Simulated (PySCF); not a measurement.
# C5H8N2 (2-ethylimidazole) at 6 levels

Wanted: a comparison of 6 runs (HF/STO-3G, HF/3-21G, B2PLYP/6-31G*, B3LYP/6-31G*, wB97M-V/6-31G*, SCS-MP2/6-31G*) of C5H8N2 (2-ethylimidazole). 

The calculation is run with PySCF 2.14.0.

1 further run of the same task is left out (set aside as unsound or not needed).

### Step 1. The system as given

C5H8N2: 15 atoms, total charge 0, spin state singlet. As SMILES, `CCc1ncc[nH]1`. The shape is that of a GFN2-xTB optimisation. This is one conformer, not always the lowest.

Bond lengths: C1–C2 1.531 Å, C2–C3 1.488 Å, C3–N4 1.306 Å, N4–C5 1.359 Å, C5–C6 1.363 Å, C3–N7 1.361 Å, C6–N7 1.369 Å, C1–H8 1.088 Å, C1–H9 1.087 Å, C1–H10 1.087 Å, C2–H11 1.090 Å, C2–H12 1.093 Å, C5–H13 1.071 Å, C6–H14 1.070 Å, N7–H15 1.006 Å. Some angles: C1–C2–C3 111.1°, C2–C3–N4 126.1°, C2–C3–N7 123.0°, N4–C3–N7 110.9°, C3–N4–C5 106.3°, N4–C5–C6 110.1°, C5–C6–N7 105.6°, C3–N7–C6 107.1°, C1–C2–H11 109.4°, C1–C2–H12 109.8°.

### Step 2. The energy at HF/STO-3G (run 1)

File job.py:

```python
from pyscf import gto

mol = gto.Mole()
mol.atom = [
    ('C', (0.224870, -0.843350, 1.981530)),
    ('C', (0.704670, -1.110360, 0.552620)),
    ('C', (0.287700, -0.016310, -0.365080)),
    ('N', (0.996330, 1.034220, -0.680450)),
    ('C', (0.220490, 1.785300, -1.506320)),
    ('C', (-0.984640, 1.178570, -1.696650)),
    ('N', (-0.935290, 0.025390, -0.960830)),
    ('H', (-0.861230, -0.785530, 2.021260)),
    ('H', (0.633110, 0.098520, 2.337660)),
    ('H', (0.553090, -1.640070, 2.644680)),
    ('H', (1.792940, -1.167250, 0.540440)),
    ('H', (0.298940, -2.061190, 0.197510)),
    ('H', (0.582050, 2.709720, -1.908840)),
    ('H', (-1.845040, 1.452920, -2.271290)),
    ('H', (-1.667990, -0.660570, -0.886240)),
]
mol.basis = 'sto-3g'
mol.spin = 0
mol.verbose = 4
mol.max_memory = 1860
mol.build()

myscf = mol.RHF()
myscf.conv_tol = 1e-10
myscf.kernel()
if not myscf.converged:
    myscf = myscf.newton().run(myscf.mo_coeff, myscf.mo_occ)

e_tot = myscf.e_tot
print(f'total energy: {e_tot:.8f} hartree')
```

Run with:

```sh
$ OMP_NUM_THREADS=1 python job.py
```

The log of the run:

```text
PySCF version 2.14.0

[... 71 lines left out ...]
converged SCF energy = -299.151459212272
total energy: -299.15145921 hartree
```

Wall time 1.4 s (1 thread of Intel Xeon at 2.70GHz, shared host); peak memory 0.12 GiB.

### Step 3. A single-point energy at HF/3-21G (run 2)

File job.py:

```python
# CCc1ncc[nH]1
from pyscf import gto

mol = gto.Mole()
mol.atom = '''
C        0.224870      -0.843350       1.981530
C        0.704670      -1.110360       0.552620
C        0.287700      -0.016310      -0.365080
N        0.996330       1.034220      -0.680450
C        0.220490       1.785300      -1.506320
C       -0.984640       1.178570      -1.696650
N       -0.935290       0.025390      -0.960830
H       -0.861230      -0.785530       2.021260
H        0.633110       0.098520       2.337660
H        0.553090      -1.640070       2.644680
H        1.792940      -1.167250       0.540440
H        0.298940      -2.061190       0.197510
H        0.582050       2.709720      -1.908840
H       -1.845040       1.452920      -2.271290
H       -1.667990      -0.660570      -0.886240
'''
mol.basis = '3-21g'
mol.max_memory = 1860
mol.verbose = 3
mol.charge = 0
mol.build()

mf = mol.RHF()
mf.conv_tol = 1e-10
mf.kernel()
if not mf.converged:
    mf = mf.newton().run(mf.mo_coeff, mf.mo_occ)

e_final = mf.e_tot
print('Final energy', e_final)
```

Run with:

```sh
$ OMP_NUM_THREADS=1 python job.py
```

The log of the run:

```text
converged SCF energy = -301.194321758826
Final energy -301.1943217588257
```

Wall time 1.9 s (1 thread of Intel Xeon at 2.70GHz, shared host); peak memory 0.15 GiB.

Run 3 isn't shown in full; the table further down has it.

### Step 4. A single-point energy at B3LYP/6-31G(d) (spherical functions) (run 4)

File run.py:

```python
from pyscf import gto, dft

molecule = gto.M(
    atom='''
C    0.224870  -0.843350   1.981530
C    0.704670  -1.110360   0.552620
C    0.287700  -0.016310  -0.365080
N    0.996330   1.034220  -0.680450
C    0.220490   1.785300  -1.506320
C   -0.984640   1.178570  -1.696650
N   -0.935290   0.025390  -0.960830
H   -0.861230  -0.785530   2.021260
H    0.633110   0.098520   2.337660
H    0.553090  -1.640070   2.644680
H    1.792940  -1.167250   0.540440
H    0.298940  -2.061190   0.197510
H    0.582050   2.709720  -1.908840
H   -1.845040   1.452920  -2.271290
H   -1.667990  -0.660570  -0.886240
''',
    spin=0,
    verbose=3,
    basis='6-31g*',
    max_memory=1860,
)

calc0 = dft.RKS(molecule, xc='b3lyp')
calc0.conv_tol = 1e-10
calc0.grids.level = 5
calc0.kernel()
if not calc0.converged:
    calc0 = calc0.newton().run(calc0.mo_coeff, calc0.mo_occ)

e_final = calc0.e_tot
print('Final energy', e_final)
```

Run with:

```sh
$ OMP_NUM_THREADS=1 python run.py
```

The log of the run:

```text
converged SCF energy = -304.842612013552
Final energy -304.8426120135515
```

It took 47 s on 1 thread of Intel Xeon at 2.70GHz, shared host; peak memory 0.64 GiB.

Run 5 isn't shown in full; the table further down has it.

### Step 5. A single-point energy at SCS-MP2/6-31G(d) (spherical functions) (run 6)

File job.py:

```python
from pyscf import gto, mp

system = gto.M(
    atom='''
C      0.424943    -1.593701     3.744549
C      1.331633    -2.098276     1.044300
C      0.543674    -0.030821    -0.689901
N      1.882791     1.954393    -1.285864
C      0.416666     3.373728    -2.846532
C     -1.860700     2.227175    -3.206204
N     -1.767442     0.047980    -1.815706
H     -1.627489    -1.484437     3.819628
H      1.196405     0.186176     4.417537
H      1.045189    -3.099283     4.997721
H      3.388166    -2.205783     1.021284
H      0.564915    -3.895085     0.373240
H      1.099915     5.120629    -3.607185
H     -3.486620     2.745621    -4.292116
H     -3.152044    -1.248296    -1.674751
''',
    unit='bohr',
    spin=0,
    max_memory=1860,
    basis='6-31g*',
    verbose=3,
)

calc0 = system.RHF()
calc0.conv_tol = 1e-10
calc0.kernel()
if not calc0.converged:
    calc0 = calc0.newton().run(calc0.mo_coeff, calc0.mo_occ)

pt = mp.MP2(calc0, frozen=7).run()
e_tot = calc0.e_tot + 1.2 * pt.e_corr_os + pt.e_corr_ss / 3
print('Final energy', e_tot)
```

Run with:

```sh
$ OMP_NUM_THREADS=1 python job.py
```

The log of the run:

```text
converged SCF energy = -302.889748250854
E(RMP2) = -303.845488756349  E_corr = -0.955740505495107
E(SCS-RMP2) = -303.818487551505  E_corr = -0.928739300651608
Final energy -303.8184875515053
```

It took 8.4 s on 1 thread of Intel Xeon at 2.70GHz, shared host; peak memory 0.38 GiB.

### Step 6. All runs side by side

| run | level | frozen core orbitals | integration grid | energy (Eh) | dipole moment (D) of the reference | HOMO energy (eV) | LUMO energy (eV) | wall time |
| --- | --- | --- | --- | --- | --- | --- | --- | --- |
| 1 | HF/STO-3G | – | – | -299.151459 | 3.46 | -6.87 | 8.42 | 1.4 s |
| 2 | HF/3-21G | – | – | -301.194322 | 3.79 | -8.43 | 5.32 | 1.9 s |
| 3 | B2PLYP/6-31G* (spherical functions) | 7 | 5 | -304.498859 | 3.55 | -6.82 | 2.77 | 61 s |
| 4 | B3LYP/6-31G* (spherical functions) | – | 5 | -304.842612 | 3.47 | -5.79 | 1.08 | 47 s |
| 5 | wB97M-V/6-31G* (spherical functions) | – | 5 | -304.715544 | 3.52 | -8.19 | 3.51 | 7.1 min |
| 6 | SCS-MP2/6-31G* (spherical functions) | 7 | – | -303.818488 | 3.65 | -8.21 | 5.20 | 8.4 s |

### Step 7. Results

```
                                          quantity          value
                               run 6: total energy  -303.81849 Eh
       run 6: dipole moment (Hartree–Fock density)         3.65 D
        run 6: HOMO energy (Hartree–Fock orbitals)       -8.21 eV
        run 6: LUMO energy (Hartree–Fock orbitals)        5.20 eV
      run 6: HOMO–LUMO gap (Hartree–Fock orbitals)       13.42 eV
run 6: correlation energy (7 core orbitals frozen)     -928.7 mEh
```

**Reading.** Over runs 1, 2, 3, 4, 5 the dipole moment (its size) runs from 3.46 D (HF/STO-3G) to 3.79 D (HF/3-21G). Over runs 1, 2, 3, 4, 5 the HOMO–LUMO gap runs from 6.87 eV (B3LYP/6-31G*) to 15.28 eV (HF/STO-3G). The two ends differ in method and basis. Totals of different functionals can't be ranked against each other. In run 1 the basis is minimal, so the values are rough. All runs together took 9.1 min, the longest 7.1 min.
